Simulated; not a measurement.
# GaHClO (SMILES [O][GaH][Cl]): UBLYP/def2-SVPD

What is the vertical electron affinity of GaHClO at UBLYP/def2-SVPD? 

The results are computed with an electronic-structure code.

70 further runs of the same task are left out: 1 that didn't finish, 69 set aside as unsound or not needed. Runs told in other sessions of the task aren't counted.

### Step 1. Starting point

GaHClO: 4 atoms, total charge 0, spin state doublet. As SMILES, `[O][GaH][Cl]`. Geometry: relaxed at PBE0-D4/def2-TZVP.

Bond lengths: O1–Ga2 1.796 Å, Ga2–Cl3 2.128 Å, Ga2–H4 1.543 Å. Angles: O1–Ga2–Cl3 112.7°, O1–Ga2–H4 122.7°, Cl3–Ga2–H4 124.6°.

### Step 2. The energy at UBLYP/def2-SVPD

Contents of input.yaml:

```yaml
crystal:
  periodic: [false, false, false]
  atoms:
    - {symbol: O, position_ang: [-1.739800, -0.117700, -0.212200]}
    - {symbol: Ga, position_ang: [0.030900, 0.144300, -0.061200]}
    - {symbol: Cl, position_ang: [1.050700, -1.557300, 0.708800]}
    - {symbol: H, position_ang: [0.713700, 1.470500, -0.455700]}
basis:
  gaussian:
    orbitals: def2-SVPD
magnetization:
  spin_polarized: true
  initial_magnetization: 1
hamiltonian:
  xc: {name: BLYP}
accuracy: high
output: {orbitals: {seedname: orbitals}}
```

The run is started by

```console
dft run input.yaml --threads 1 --pin off --max-ram 3480MiB --events-out events.jsonl --progress --plain --runs-dir runs
```

The log of the run:

```text
Warning: RAYON_NUM_THREADS=1 ignored (pool sized by the plan → 1); use --threads N
Functional definition: BLYP
  name "BLYP"
  parameter beta = 0.0042
  parameter a = 0.04918
  parameter b = 0.132
  parameter c = 0.2533
  parameter d = 0.349
  exchange = b88_x(beta = beta)
  correlation = lyp_c(a = a, b = b, c = c, d = d)
1788 factors; integrals over basis functions are off by at most 4.1e-9 eV
mean field evaluation 1: about -66932.7381 eV, gradient 6.4e1 eV
mean field evaluation 2: about -66659.7128 eV, gradient 1.6e2 eV
mean field evaluation 4: about -66929.6748 eV, gradient 6.8e1 eV
mean field evaluation 8: about -66953.2882 eV, gradient 1.3e0 eV
mean field evaluation 16: about -66953.3007 eV, gradient 6.6e-4 eV
mean field evaluation 32: about -66952.7016 eV, gradient 5.4e0 eV
mean field -66953.30068539 eV, -2460.4884176108 hartree, gradient 6.3e-8 eV, S^2 0.753929; 5 other end points of the search recorded, 0 dependent functions left out
reference -66953.30073009 eV, -2460.4884192537 hartree; 29, 28 occupied and 67, 68 virtual orbitals, 1788 factors
Total energy: -66953.30073009 eV, -2460.4884192537 hartree
```

It took 21 s on 1 thread of Arm Neoverse V2, shared host; peak memory 0.29 GiB.

### Step 3. The singlet anion, same level

Contents of molecule.yaml:

```yaml
crystal:
  periodic: [false, false, false]
  atoms:
    - {symbol: O, position_ang: [-1.739800, -0.117700, -0.212200]}
    - {symbol: Ga, position_ang: [0.030900, 0.144300, -0.061200]}
    - {symbol: Cl, position_ang: [1.050700, -1.557300, 0.708800]}
    - {symbol: H, position_ang: [0.713700, 1.470500, -0.455700]}
basis:
  gaussian:
    orbitals: def2-SVPD
total_charge: -1
hamiltonian:
  xc: {name: BLYP}
accuracy: high
output:
  orbitals: {seedname: orbitals}
```

The run is started by

```console
dft run molecule.yaml --threads 1 --pin off --max-ram 3480MiB --events-out events.jsonl --progress --plain --runs-dir runs
```

The log of the run:

```text
Warning: RAYON_NUM_THREADS=1 ignored (pool sized by the plan → 1); use --threads N
Functional definition: BLYP
  name "BLYP"
  parameter beta = 0.0042
  parameter a = 0.04918
  parameter b = 0.132
  parameter c = 0.2533
  parameter d = 0.349
  exchange = b88_x(beta = beta)
  correlation = lyp_c(a = a, b = b, c = c, d = d)
1790 factors; integrals over basis functions are off by at most 3.9e-9 eV
mean field evaluation 1: about -66950.7443 eV, gradient 5.4e1 eV
mean field evaluation 2: about -66774.0017 eV, gradient 1.9e2 eV
mean field evaluation 4: about -66955.1343 eV, gradient 1.8e1 eV
mean field evaluation 8: about -66956.1921 eV, gradient 1.6e0 eV
mean field evaluation 16: about -66956.1975 eV, gradient 4.2e-4 eV
mean field -66956.19747725 eV, -2460.5948727482 hartree, gradient 3.7e-8 eV, S^2 0.000000; 0 other end points of the search recorded, 0 dependent functions left out
reference -66956.19751941 eV, -2460.5948742976 hartree; 29, 29 occupied and 67, 67 virtual orbitals, 1790 factors
Total energy: -66956.19751941 eV, -2460.5948742976 hartree
```

Run time: 6.6 s. Hardware: 1 thread of Arm Neoverse V2, shared host; peak memory 0.22 GiB.

### Step 4. Summary of results

At UBLYP/def2-SVPD:

| quantity | value |
| --- | --- |
| doublet GaHClO: total energy | -2460.48842 Eh |
| doublet GaHClO: HOMO energy (highest over α and β) | -7.42 eV |
| doublet GaHClO: LUMO energy (lowest over α and β) | -6.42 eV |
| doublet GaHClO: ⟨S²⟩ | 0.754 |
| singlet anion: total energy | -2460.59487 Eh |
| singlet anion: HOMO energy | 0.50 eV |
| singlet anion: LUMO energy | 3.30 eV |
| singlet anion: HOMO–LUMO gap (to an unbound level, set by the basis) | 2.80 eV |
| vertical electron affinity (to the singlet anion) | 2.897 eV |

In words: At fixed nuclei the extra electron is bound by 2.90 eV (67 kcal/mol). The HOMO (singlet anion) lies at positive energy, 0.50 eV, from the functional's self-interaction, a short basis or an electron that isn't bound; only total energies against the neutral tell.
